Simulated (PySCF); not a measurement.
# C₃H₆B₂O: spin-spin couplings at several levels of theory, part 3 of 4

PySCF 2.14.0. Atoms count from 0. The steps go on from the part before.

### 9 Indirect couplings: BHandHLYP/pcJ-1

What the job is given:

```
{"job": {"kind": "j", "xc": "BHandHLYP", "basis": "pcJ-1"}, "charge": 0, "multiplicity": 1}
B      3.108940     0.469836     0.597054
O      2.095686    -0.047141    -0.094645
B      1.055899    -0.564348    -0.766958
C     -0.370571    -0.321493    -0.292220
C     -1.527260    -0.150445     0.057082
C     -2.899806     0.060066     0.473283
H      3.511163     1.574165     0.306272
H      3.593967    -0.185616     1.492289
H      1.293532    -1.222559    -1.753941
H     -3.487240    -0.866953     0.382956
H     -3.380268     0.822083    -0.160846
H     -2.955703     0.404845     1.517414
```

Method: BHandHLYP/pcJ-1 indirect spin-spin coupling, non-relativistic, gas phase.

Output:

```text
coarse grid: 10240 points
cycle   1  E = -242.6285762032  dE =  6.970e-01  |g| = 6.077e-01  |ddm| = 2.960e+00
cycle   2  E = -242.6026197917  dE =  2.596e-02  |g| = 7.522e-01  |ddm| = 7.668e-01
cycle   3  E = -242.7033635531  dE = -1.007e-01  |g| = 8.710e-02  |ddm| = 4.489e-01
cycle   4  E = -242.7045533432  dE = -1.190e-03  |g| = 5.656e-02  |ddm| = 9.352e-02
cycle   5  E = -242.7052976566  dE = -7.443e-04  |g| = 1.658e-02  |ddm| = 4.539e-02
cycle   6  E = -242.7053613042  dE = -6.365e-05  |g| = 1.845e-03  |ddm| = 1.225e-02
cycle   7  E = -242.7053624477  dE = -1.144e-06  |g| = 4.711e-04  |ddm| = 2.361e-03
final grid: 99480 points
cycle   8  E = -242.7426562145  dE = -5.469e-05  |g| = 1.978e-03  |ddm| = 1.099e-02
cycle   9  E = -242.7426566269  dE = -4.125e-07  |g| = 1.349e-03  |ddm| = 2.524e-03
cycle  10  E = -242.7426570371  dE = -4.102e-07  |g| = 3.981e-04  |ddm| = 1.061e-03
cycle  11  E = -242.7426570608  dE = -2.364e-08  |g| = 2.446e-04  |ddm| = 3.847e-04
cycle  12  E = -242.7426570753  dE = -1.456e-08  |g| = 3.185e-05  |ddm| = 1.597e-04
cycle  13  E = -242.7426570757  dE = -3.178e-10  |g| = 1.997e-05  |ddm| = 3.267e-05
converged SCF energy = -242.7426570757

Indirect spin-spin couplings (Hz)
  i      j    bonds     total        FC       PSO       DSO        SD
  0 B    1 O    1    -31.019   -36.834     6.246    -0.086    -0.345
  0 B    2 B    2      6.811     6.946     0.147    -0.377     0.094
  0 B    3 C    3      0.854     0.873     0.068    -0.079    -0.007
  0 B    6 H    1    165.819   165.868    -1.037     0.602     0.386
  0 B    7 H    1    165.326   165.373    -1.035     0.603     0.384
  0 B    8 H    3      1.514     1.556     0.552    -0.614     0.020
  0 B    9 H    6     -0.151    -0.130     0.178    -0.203     0.003
  0 B   10 H    6     -0.313    -0.292     0.151    -0.174     0.002
  1 O    2 B    1    -36.184   -41.265     5.564    -0.117    -0.367
  1 O    3 C    2     -2.933    -3.051     0.126    -0.008         -
  1 O    4 C    3     -3.254    -3.502     0.219     0.029         -
  1 O    5 C    4      1.009     1.006    -0.017     0.020         -
  1 O    6 H    2     -6.396    -7.271     0.731     0.144         -
  1 O    7 H    2     -6.249    -7.123     0.731     0.143         -
  1 O    8 H    2     -8.334    -9.034     0.584     0.116         -
  1 O    9 H    5     -1.801    -1.811    -0.076     0.086         -
  1 O   10 H    5     -1.164    -1.190    -0.048     0.074         -
  1 O   11 H    5     -2.409    -2.446    -0.010     0.048         -
  2 B    3 C    1    122.853   124.135    -1.762     0.256     0.224
  2 B    4 C    2     21.953    19.741     1.610    -0.129     0.732
  2 B    5 C    3      2.533     2.395     0.157    -0.072     0.052
  2 B    6 H    3      1.468     1.497     0.510    -0.562     0.022
  2 B    7 H    3      1.405     1.433     0.505    -0.556     0.023
  2 B    8 H    1    170.321   170.121    -1.086     0.878     0.408
  2 B    9 H    4     -2.919    -2.917     0.214    -0.222     0.006
  2 B   10 H    4     -2.503    -2.500     0.214    -0.227     0.009
  2 B   11 H    4     -3.008    -3.029     0.257    -0.246     0.011
  3 C    4 C    1    179.440   171.006     8.324     0.111         -
  3 C    5 C    2      9.189     9.567    -0.235    -0.144         -
  3 C    6 H    4     -1.359    -1.351     0.128    -0.136         -
  3 C    7 H    4     -1.367    -1.359     0.126    -0.134         -
  3 C    8 H    2     18.092    18.318    -0.134    -0.092         -
  3 C    9 H    3      8.140     7.813     0.747    -0.420         -
  3 C   10 H    3      7.659     7.345     0.729    -0.415         -
  3 C   11 H    3      8.312     7.987     0.743    -0.418         -
  4 C    5 C    1     83.948    85.826    -2.033     0.155         -
  4 C    6 H    5      0.549     0.543     0.147    -0.141         -
  4 C    7 H    5      0.552     0.547     0.145    -0.140         -
  4 C    8 H    3      5.040     4.448     0.898    -0.306         -
  4 C    9 H    2    -16.636   -16.385    -0.015    -0.235         -
  4 C   10 H    2    -17.107   -16.914     0.031    -0.223         -
  4 C   11 H    2    -16.623   -16.339    -0.042    -0.241         -
  5 C    6 H    6     -0.243    -0.230     0.088    -0.102         -
  5 C    7 H    6     -0.245    -0.231     0.088    -0.101         -
  5 C    8 H    4     -0.870    -0.873     0.197    -0.194         -
  5 C    9 H    1    150.242   148.598     1.129     0.514         -
  5 C   10 H    1    148.305   146.632     1.157     0.517         -
  5 C   11 H    1    151.388   149.762     1.112     0.514         -
  6 H    7 H    2     22.340    22.378     2.014    -2.052         -
  6 H    8 H    4     -1.674    -1.551     0.986    -1.110         -
  6 H    9 H    7      0.196     0.256     0.477    -0.537         -
  6 H   10 H    7      0.648     0.700     0.274    -0.325         -
  6 H   11 H    7      0.204     0.251     0.214    -0.262         -
  7 H    8 H    4     -1.679    -1.556     0.980    -1.103         -
  7 H    9 H    7      0.445     0.502     0.371    -0.428         -
  7 H   10 H    7      0.547     0.606     0.433    -0.492         -
  8 H    9 H    5      1.850     1.917     0.445    -0.511         -
  8 H   11 H    5      2.791     2.858     0.804    -0.871         -
  9 H   10 H    2    -24.519   -24.536     2.817    -2.799         -
  9 H   11 H    2    -21.589   -21.606     2.879    -2.862         -
 10 H   11 H    2    -23.372   -23.389     2.838    -2.821         -
```

It took 22 s on 1 thread of Arm Neoverse V2, shared host; peak memory 0.92 GiB.

In short: J(C3,C4) 179.4 Hz, J(B2,H8) 170.3 Hz, J(B0,H6) 165.6 Hz (means over like pairs).

### 10 J couplings: B3LYP/pcJ-0

The job, as its differences from that of step 9:

```diff
@@ -1,2 +1,2 @@
-{"job": {"kind": "j", "xc": "BHandHLYP", "basis": "pcJ-1"}, "charge": 0, "multiplicity": 1}
+{"job": {"kind": "j", "xc": "B3LYP", "basis": "pcJ-0"}, "charge": 0, "multiplicity": 1}
 B      3.108940     0.469836     0.597054
```

Level: B3LYP/pcJ-0 indirect spin-spin coupling, non-relativistic, gas phase.

Output:

```text
coarse grid: 10240 points
cycle   1  E = -242.4281087895  dE =  3.070e-01  |g| = 6.882e-01  |ddm| = 3.685e+00
cycle   2  E = -242.1673184423  dE =  2.608e-01  |g| = 1.314e+00  |ddm| = 1.490e+00
cycle   3  E = -242.5148052028  dE = -3.475e-01  |g| = 1.806e-01  |ddm| = 1.005e+00
cycle   4  E = -242.5214839774  dE = -6.679e-03  |g| = 9.304e-02  |ddm| = 2.462e-01
cycle   5  E = -242.5232113620  dE = -1.727e-03  |g| = 4.827e-02  |ddm| = 1.067e-01
cycle   6  E = -242.5237672385  dE = -5.559e-04  |g| = 1.938e-03  |ddm| = 4.278e-02
cycle   7  E = -242.5237681626  dE = -9.241e-07  |g| = 6.277e-04  |ddm| = 2.835e-03
final grid: 99480 points
cycle   8  E = -242.4972848636  dE = -6.753e-05  |g| = 4.581e-03  |ddm| = 1.114e-02
cycle   9  E = -242.4972833451  dE =  1.518e-06  |g| = 3.874e-03  |ddm| = 6.893e-03
cycle  10  E = -242.4972854359  dE = -2.091e-06  |g| = 2.675e-03  |ddm| = 5.456e-03
cycle  11  E = -242.4972871735  dE = -1.738e-06  |g| = 7.323e-04  |ddm| = 2.613e-03
cycle  12  E = -242.4972873035  dE = -1.300e-07  |g| = 3.821e-05  |ddm| = 6.892e-04
cycle  13  E = -242.4972873039  dE = -3.859e-10  |g| = 7.855e-06  |ddm| = 5.399e-05
converged SCF energy = -242.4972873039

Indirect spin-spin couplings (Hz)
  i      j    bonds     total        FC       PSO       DSO        SD
  0 B    1 O    1    -13.684   -19.962     6.849    -0.102    -0.468
  0 B    2 B    2      3.819     4.380    -0.210    -0.367     0.017
  0 B    3 C    3      0.871     0.923     0.032    -0.079    -0.005
  0 B    6 H    1    142.429   142.518    -1.027     0.701     0.237
  0 B    7 H    1    142.063   142.151    -1.025     0.702     0.236
  0 B    8 H    3      1.379     1.756     0.225    -0.598    -0.004
  0 B    9 H    6     -0.191    -0.090     0.096    -0.199     0.003
  0 B   10 H    6     -0.314    -0.224     0.079    -0.171     0.002
  1 O    2 B    1    -19.578   -24.921     5.936    -0.131    -0.463
  1 O    3 C    2     -2.159    -2.313     0.162    -0.008         -
  1 O    4 C    3     -0.998    -1.361     0.335     0.028         -
  1 O    5 C    4      0.528     0.514    -0.006     0.019         -
  1 O    6 H    2     -4.444    -5.495     0.924     0.127         -
  1 O    7 H    2     -4.341    -5.395     0.928     0.126         -
  1 O    8 H    2     -6.345    -7.182     0.737     0.101         -
  1 O    9 H    5     -1.169    -1.210    -0.044     0.084         -
  1 O   10 H    5     -0.420    -0.475    -0.017     0.072         -
  1 O   11 H    5     -1.779    -1.841     0.016     0.047         -
  2 B    3 C    1     94.084    95.443    -1.794     0.263     0.172
  2 B    4 C    2      9.847     8.088     1.362    -0.123     0.521
  2 B    5 C    3      1.301     1.180     0.138    -0.070     0.052
  2 B    6 H    3      1.281     1.619     0.207    -0.546     0.002
  2 B    7 H    3      1.239     1.574     0.204    -0.541     0.002
  2 B    8 H    1    150.261   149.994    -0.943     0.963     0.247
  2 B    9 H    4     -1.513    -1.436     0.132    -0.217     0.008
  2 B   10 H    4     -1.145    -1.061     0.128    -0.221     0.008
  2 B   11 H    4     -1.671    -1.606     0.163    -0.240     0.012
  3 C    4 C    1    136.752   130.296     6.317     0.140         -
  3 C    5 C    2      0.080     0.577    -0.359    -0.138         -
  3 C    6 H    4     -1.765    -1.727     0.096    -0.134         -
  3 C    7 H    4     -1.771    -1.734     0.095    -0.132         -
  3 C    8 H    2     12.591    12.725    -0.053    -0.082         -
  3 C    9 H    3      4.113     4.098     0.418    -0.402         -
  3 C   10 H    3      3.691     3.684     0.404    -0.397         -
  3 C   11 H    3      4.276     4.259     0.417    -0.400         -
  4 C    5 C    1     54.155    56.099    -2.111     0.166         -
  4 C    6 H    5      0.330     0.412     0.055    -0.136         -
  4 C    7 H    5      0.333     0.415     0.053    -0.135         -
  4 C    8 H    3      3.186     2.904     0.576    -0.293         -
  4 C    9 H    2    -10.438   -10.196    -0.031    -0.211         -
  4 C   10 H    2    -10.714   -10.525     0.009    -0.198         -
  4 C   11 H    2    -10.427   -10.153    -0.057    -0.217         -
  5 C    6 H    6     -0.269    -0.219     0.049    -0.100         -
  5 C    7 H    6     -0.270    -0.220     0.049    -0.099         -
  5 C    8 H    4     -0.700    -0.637     0.126    -0.190         -
  5 C    9 H    1    119.734   118.029     1.082     0.624         -
  5 C   10 H    1    118.067   116.335     1.106     0.627         -
  5 C   11 H    1    120.478   118.788     1.067     0.624         -
  6 H    7 H    2     14.419    15.063     1.240    -1.885         -
  6 H    8 H    4     -2.814    -2.244     0.505    -1.074         -
  6 H   10 H    7      0.673     0.840     0.150    -0.317         -
  7 H    8 H    4     -2.818    -2.251     0.501    -1.068         -
  7 H    9 H    7      0.344     0.547     0.214    -0.418         -
  7 H   10 H    7      0.536     0.762     0.254    -0.480         -
  8 H    9 H    5      1.375     1.614     0.258    -0.497         -
  8 H   10 H    5     -0.268     0.006     0.328    -0.602         -
  8 H   11 H    5      2.230     2.580     0.499    -0.849         -
  9 H   10 H    2    -19.323   -18.367     1.581    -2.536         -
  9 H   11 H    2    -16.670   -15.697     1.626    -2.600         -
 10 H   11 H    2    -18.288   -17.326     1.597    -2.559         -
```

Wall time 6.1 s (1 thread of Arm Neoverse V2, shared host); peak memory 0.53 GiB.

Key values: J(B2,H8) 150.3 Hz, J(B0,H6) 142.2 Hz, J(C3,C4) 136.8 Hz (means over like pairs).

### 11 J couplings: B3LYP/def2-TZVP

The job, as its differences from that of step 10:

```diff
@@ -1,2 +1,2 @@
-{"job": {"kind": "j", "xc": "B3LYP", "basis": "pcJ-0"}, "charge": 0, "multiplicity": 1}
+{"job": {"kind": "j", "xc": "B3LYP", "basis": "def2-TZVP"}, "charge": 0, "multiplicity": 1}
 B      3.108940     0.469836     0.597054
```

With the program's defaults for keys left out, this is: B3LYP/def2-TZVP indirect spin-spin coupling, non-relativistic, gas phase.

Output:

```text
coarse grid: 10240 points
cycle   1  E = -242.8743801725  dE =  5.728e-01  |g| = 7.515e-01  |ddm| = 3.210e+00
cycle   2  E = -242.5979773058  dE =  2.764e-01  |g| = 1.397e+00  |ddm| = 1.562e+00
cycle   3  E = -242.9715940648  dE = -3.736e-01  |g| = 2.190e-01  |ddm| = 8.337e-01
cycle   4  E = -242.9814472600  dE = -9.853e-03  |g| = 9.373e-02  |ddm| = 2.400e-01
cycle   5  E = -242.9829197269  dE = -1.472e-03  |g| = 5.898e-02  |ddm| = 8.334e-02
cycle   6  E = -242.9837479799  dE = -8.283e-04  |g| = 4.817e-03  |ddm| = 4.338e-02
cycle   7  E = -242.9837537053  dE = -5.725e-06  |g| = 1.579e-03  |ddm| = 6.669e-03
final grid: 99480 points
cycle   8  E = -242.9807875141  dE = -6.116e-05  |g| = 3.902e-03  |ddm| = 1.697e-01
cycle   9  E = -242.9807846802  dE =  2.834e-06  |g| = 5.000e-03  |ddm| = 9.667e-03
cycle  10  E = -242.9807906395  dE = -5.959e-06  |g| = 1.797e-03  |ddm| = 5.585e-03
cycle  11  E = -242.9807913850  dE = -7.454e-07  |g| = 3.881e-04  |ddm| = 1.368e-03
cycle  12  E = -242.9807914162  dE = -3.119e-08  |g| = 1.881e-04  |ddm| = 3.498e-04
cycle  13  E = -242.9807914227  dE = -6.571e-09  |g| = 2.279e-05  |ddm| = 9.993e-05
cycle  14  E = -242.9807914228  dE = -1.089e-10  |g| = 7.478e-06  |ddm| = 2.640e-05
converged SCF energy = -242.9807914228

Indirect spin-spin couplings (Hz)
  i      j    bonds     total        FC       PSO       DSO        SD
  0 B    1 O    1    -27.517   -32.943     5.900    -0.084    -0.391
  0 B    2 B    2      8.073     8.345     0.013    -0.375     0.090
  0 B    3 C    3      0.778     0.813     0.050    -0.079    -0.006
  0 B    6 H    1    152.830   152.852    -1.004     0.624     0.357
  0 B    7 H    1    152.404   152.425    -1.001     0.625     0.355
  0 B    8 H    3      1.237     1.360     0.477    -0.611     0.010
  0 B   10 H    6     -0.264    -0.228     0.135    -0.173     0.002
  1 O    2 B    1    -32.833   -37.538     5.213    -0.115    -0.393
  1 O    3 C    2     -4.042    -4.222     0.188    -0.008         -
  1 O    4 C    3     -1.609    -1.865     0.226     0.030         -
  1 O    5 C    4      0.612     0.602    -0.010     0.020         -
  1 O    6 H    2     -6.170    -7.122     0.809     0.144         -
  1 O    7 H    2     -6.053    -7.005     0.810     0.143         -
  1 O    8 H    2     -8.224    -8.961     0.621     0.116         -
  1 O    9 H    5     -1.289    -1.309    -0.065     0.086         -
  1 O   10 H    5     -0.572    -0.604    -0.041     0.074         -
  1 O   11 H    5     -1.947    -1.986    -0.009     0.047         -
  2 B    3 C    1    118.915   120.146    -1.691     0.257     0.203
  2 B    4 C    2     25.281    23.208     1.533    -0.132     0.673
  2 B    5 C    3      1.778     1.634     0.156    -0.072     0.059
  2 B    6 H    3      1.120     1.224     0.438    -0.558     0.016
  2 B    7 H    3      1.066     1.168     0.435    -0.553     0.016
  2 B    8 H    1    155.737   155.437    -0.996     0.908     0.388
  2 B    9 H    4     -1.809    -1.780     0.186    -0.222     0.006
  2 B   10 H    4     -1.512    -1.481     0.186    -0.226     0.010
  2 B   11 H    4     -1.827    -1.818     0.227    -0.246     0.010
  3 C    4 C    1    158.662   152.883     5.683     0.096         -
  3 C    5 C    2     11.567    11.930    -0.217    -0.145         -
  3 C    6 H    4     -1.372    -1.351     0.114    -0.135         -
  3 C    7 H    4     -1.378    -1.358     0.112    -0.132         -
  3 C    8 H    2     17.329    17.567    -0.150    -0.087         -
  3 C    9 H    3      3.361     3.132     0.650    -0.421         -
  3 C   10 H    3      2.921     2.703     0.634    -0.416         -
  3 C   11 H    3      3.565     3.336     0.648    -0.419         -
  4 C    5 C    1     70.644    72.462    -1.977     0.159         -
  4 C    6 H    5      0.255     0.255     0.142    -0.141         -
  4 C    7 H    5      0.257     0.257     0.140    -0.140         -
  4 C    8 H    3      3.050     2.558     0.800    -0.308         -
  4 C    9 H    2     -9.395    -9.148    -0.024    -0.224         -
  4 C   10 H    2     -9.752    -9.562     0.022    -0.212         -
  4 C   11 H    2     -9.424    -9.143    -0.051    -0.230         -
  5 C    6 H    6     -0.217    -0.193     0.077    -0.101         -
  5 C    7 H    6     -0.219    -0.194     0.076    -0.101         -
  5 C    8 H    4     -0.511    -0.485     0.167    -0.193         -
  5 C    9 H    1    130.884   128.915     1.431     0.538         -
  5 C   10 H    1    129.098   127.099     1.459     0.541         -
  5 C   11 H    1    131.970   130.019     1.413     0.538         -
  6 H    7 H    2     17.451    18.021     1.444    -2.015         -
  6 H    8 H    4     -1.819    -1.600     0.882    -1.101         -
  6 H   10 H    7      0.638     0.709     0.253    -0.323         -
  6 H   11 H    7      0.155     0.215     0.200    -0.260         -
  7 H    8 H    4     -1.821    -1.604     0.878    -1.095         -
  7 H    9 H    7      0.394     0.484     0.335    -0.425         -
  7 H   10 H    7      0.512     0.615     0.386    -0.489         -
  8 H    9 H    5      1.274     1.384     0.398    -0.508         -
  8 H   10 H    5     -0.150    -0.021     0.485    -0.615         -
  8 H   11 H    5      1.942     2.115     0.693    -0.866         -
  9 H   10 H    2    -17.095   -16.845     2.479    -2.729         -
  9 H   11 H    2    -14.590   -14.320     2.522    -2.792         -
 10 H   11 H    2    -16.111   -15.854     2.493    -2.750         -
```

Run time: 21 s. Hardware: 1 thread of Arm Neoverse V2, shared host; peak memory 0.9 GiB.

This basis has no tight s functions, so the Fermi-contact terms are rough.

This run: J(C3,C4) 158.7 Hz, J(B2,H8) 155.7 Hz, J(B0,H6) 152.6 Hz (means over like pairs).

(Part 3 of 4 ends here.)
